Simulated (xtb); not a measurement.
# CH8ClOPSi2 (SMILES CO[Si@@H](Cl)[P@@H][SiH3]): GFN1-xTB

What is the vertical singlet–triplet gap of CH8ClOPSi2 at GFN1-xTB? 

The results are computed with xtb 6.7.1.

21 further runs of the same task are left out: 21 set aside as unsound or not needed.

### Step 1. The structure to begin with

CH8ClOPSi2: 14 atoms, total charge 0, spin state singlet. SMILES: `CO[Si@@H](Cl)[P@@H][SiH3]`. The coordinates come from a GFN2-xTB relaxation. This is one conformer, not always the lowest.

Bond lengths: C1–O2 1.399 Å, O2–Si3 1.617 Å, Si3–Cl4 2.000 Å, Si3–P5 2.242 Å, P5–Si6 2.232 Å, C1–H7 1.092 Å, C1–H8 1.093 Å, C1–H9 1.090 Å, Si3–H10 1.462 Å, P5–H11 1.380 Å, Si6–H12 1.464 Å, Si6–H13 1.463 Å, Si6–H14 1.463 Å. Some angles: C1–O2–Si3 127.5°, O2–Si3–Cl4 102.0°, O2–Si3–P5 109.0°, Cl4–Si3–P5 115.6°, Si3–P5–Si6 101.1°, O2–C1–H7 110.0°, O2–C1–H8 110.5°, O2–C1–H9 108.0°, O2–Si3–H10 111.0°, Cl4–Si3–H10 108.9°.

### Step 2. Energy and gradient at GFN1-xTB

Contents of coord:

```
$coord
     -0.903969388976      4.025381207110      3.194695397247  c
      1.345692870607      2.963940940169      2.301667522533  o
      1.682234196142      0.983262297165     -0.000642506882  si
      5.216664556074     -0.243415622113      0.532071287650  cl
     -1.340987452557     -1.971778032957      0.267623013770  p
     -0.812809000724     -4.007088658224     -3.388071071580  si
     -1.461835438227      5.610370096879      1.995966527352  h
     -2.417186480531      2.618650182678      3.199873246829  h
     -0.571509871871      4.696177289569      5.114090222030  h
      1.540901579281      2.270562630522     -2.441866303719  h
      0.051230475239     -3.651007564561      1.697900025715  h
      1.830143059916     -4.556809987878     -3.994710952108  h
     -1.909265892754     -2.383133615766     -5.338684171942  h
     -2.249322108881     -6.355092265333     -3.139893339633  h
$end
```

On the command line:

```console
$ xtb --uhf 0 --json --grad --gfn 1 -- coord | tee run.log
```

Log:

```text
* xtb version 6.7.1
[...]
          :  # basis functions                  64          :
[...]
          :  # electrons                        38          :
[...]
          :  Hamiltonian                  GFN1-xTB          :
[...]
          :  net charge                          0          :
          :  unpaired electrons                  0          :
[...]
   *** convergence criteria satisfied after 11 iterations ***
[...]
         ::                     SUMMARY                     ::
         :::::::::::::::::::::::::::::::::::::::::::::::::::::
         :: total energy             -21.893652065201 Eh    ::
         :: gradient norm              0.038814262210 Eh/a0 ::
         :: HOMO-LUMO gap              5.176762499867 eV    ::
         ::.................................................::
         :: SCC energy               -22.043313456642 Eh    ::
         :: -> electrostatic           0.035988124331 Eh    ::
         :: repulsion energy           0.156640032195 Eh    ::
         :: dispersion energy         -0.006978640753 Eh    ::
         :: halogen bond corr.         0.000000000000 Eh    ::
         :: add. restraining           0.000000000000 Eh    ::
         :: total charge              -0.000000000000 e     ::
         :::::::::::::::::::::::::::::::::::::::::::::::::::::
[...]
        19        2.0000           -0.3916618             -10.6577 (HOMO)
        20                         -0.2014193              -5.4809 (LUMO)
[...]
     #   Z sym  total        # sym  WBO       # sym  WBO       # sym  WBO
 ---------------------------------------------------------------------------
     1   6 c    3.907 --     7 h    0.986     9 h    0.985     8 h    0.979
                             2 o    0.919
     2   8 o    2.342 --     3 si   1.341     1 c    0.919
     3  14 si   4.893 --     4 cl   1.386     2 o    1.341     5 p    1.014
                            10 h    0.922     6 si   0.145
     4  17 cl   1.469 --     3 si   1.386
     5  15 p    3.276 --     6 si   1.207     3 si   1.014    11 h    0.888
     6  14 si   4.231 --     5 p    1.207    13 h    0.933    14 h    0.931
                            12 h    0.928     3 si   0.145
     7   1 h    1.010 --     1 c    0.986
     8   1 h    1.022 --     1 c    0.979
     9   1 h    1.016 --     1 c    0.985
    10   1 h    0.991 --     3 si   0.922
[...]
          | TOTAL ENERGY              -21.893652065201 Eh   |
          | GRADIENT NORM               0.038814262210 Eh/α |
          | HOMO-LUMO GAP               5.176762499867 eV   |
           -------------------------------------------------
[...]
```

Standard error:

```text
normal termination of xtb
```

Wall time 0.063 s (1 thread of Intel Xeon Platinum 8488C (Sapphire Rapids), shared host).

### Step 3. The triplet

Contents of .CHRG:

```
0
```

Contents of .UHF:

```
2
```

Contents of struc.tmol:

```
$coord
     -0.903969388976      4.025381207110      3.194695397247  c
      1.345692870607      2.963940940169      2.301667522533  o
      1.682234196142      0.983262297165     -0.000642506882  si
      5.216664556074     -0.243415622113      0.532071287650  cl
     -1.340987452557     -1.971778032957      0.267623013770  p
     -0.812809000724     -4.007088658224     -3.388071071580  si
     -1.461835438227      5.610370096879      1.995966527352  h
     -2.417186480531      2.618650182678      3.199873246829  h
     -0.571509871871      4.696177289569      5.114090222030  h
      1.540901579281      2.270562630522     -2.441866303719  h
      0.051230475239     -3.651007564561      1.697900025715  h
      1.830143059916     -4.556809987878     -3.994710952108  h
     -1.909265892754     -2.383133615766     -5.338684171942  h
     -2.249322108881     -6.355092265333     -3.139893339633  h
$end
```

On the command line:

```console
$ xtb struc.tmol --gfn 1 --grad > xtb.out 2> xtb.err
```

Log:

```text
* xtb version 6.7.1
[...]
          :  # basis functions                  64          :
[...]
          :  # electrons                        38          :
[...]
          :  Hamiltonian                  GFN1-xTB          :
[...]
          :  net charge                          0          :
          :  unpaired electrons                  2          :
[...]
   *** convergence criteria satisfied after 15 iterations ***
[...]
         ::                     SUMMARY                     ::
         :::::::::::::::::::::::::::::::::::::::::::::::::::::
         :: total energy             -21.697721086191 Eh    ::
         :: gradient norm              0.074885367436 Eh/a0 ::
         :: HOMO-LUMO gap              0.219603857084 eV    ::
         ::.................................................::
         :: SCC energy               -21.847382477633 Eh    ::
         :: -> electrostatic           0.035134143660 Eh    ::
         :: repulsion energy           0.156640032195 Eh    ::
         :: dispersion energy         -0.006978640753 Eh    ::
         :: halogen bond corr.         0.000000000000 Eh    ::
         :: add. restraining           0.000000000000 Eh    ::
         :: total charge               0.000000000000 e     ::
         :::::::::::::::::::::::::::::::::::::::::::::::::::::
[...]
        20        0.9859           -0.1991464              -5.4190 (HOMO)
        21        0.0141           -0.1910761              -5.1994 (LUMO)
[...]
     #   Z sym  total        # sym  WBO       # sym  WBO       # sym  WBO
 ---------------------------------------------------------------------------
     1   6 c    3.906 --     7 h    0.986     9 h    0.985     8 h    0.972
                             2 o    0.918
     2   8 o    2.340 --     3 si   1.334     1 c    0.918
     3  14 si   4.929 --     4 cl   1.399     2 o    1.334     5 p    1.036
                            10 h    0.892     6 si   0.180
     4  17 cl   1.526 --     3 si   1.399
     5  15 p    3.268 --     6 si   1.120     3 si   1.036    11 h    0.877
     6  14 si   4.197 --     5 p    1.120    14 h    0.933    13 h    0.918
                            12 h    0.906     3 si   0.180
     7   1 h    1.009 --     1 c    0.986
     8   1 h    1.037 --     1 c    0.972
     9   1 h    1.017 --     1 c    0.985
    10   1 h    0.993 --     3 si   0.892
[...]
          | TOTAL ENERGY              -21.697721086191 Eh   |
          | GRADIENT NORM               0.074885367436 Eh/α |
          | HOMO-LUMO GAP               0.219603857084 eV   |
           -------------------------------------------------
[...]
```

Standard error:

```text
normal termination of xtb
```

Wall time 0.071 s (1 thread of Intel Xeon Platinum 8488C (Sapphire Rapids), shared host).

### Step 4. What came out

Level: GFN1-xTB.

```
                                        quantity          value
                           singlet: total energy   -21.89365 Eh
                          singlet: dipole moment         1.89 D
                            singlet: HOMO energy      -10.66 eV
                            singlet: LUMO energy       -5.48 eV
                          singlet: HOMO–LUMO gap        5.18 eV
                      singlet: dispersion energy  -18.32 kJ/mol
               singlet: largest force on an atom     0.951 eV/Å
                           triplet: total energy   -21.69772 Eh
                          triplet: dipole moment         2.98 D
            triplet: HOMO energy (partly filled)       -5.42 eV
                            triplet: LUMO energy       -5.20 eV
                      triplet: dispersion energy  -18.32 kJ/mol
               triplet: largest force on an atom     2.501 eV/Å
vertical energy of the triplet above the singlet       5.332 eV
```

**Reading.** The method runs without spin polarisation, so open shells lack the exchange term that lowers high spin: such gaps come out too high and can have the wrong sign. The largest force (singlet) is 0.95 eV/Å: the shape isn't a stationary point for this species at this level. At this shape the triplet lies 5.33 eV (514 kJ/mol) above the singlet. Mulliken charges (singlet) run from -0.41 on O2 to +0.39 on Si3. Mulliken charges (triplet) run from -0.41 on O2 to +0.39 on Si3.
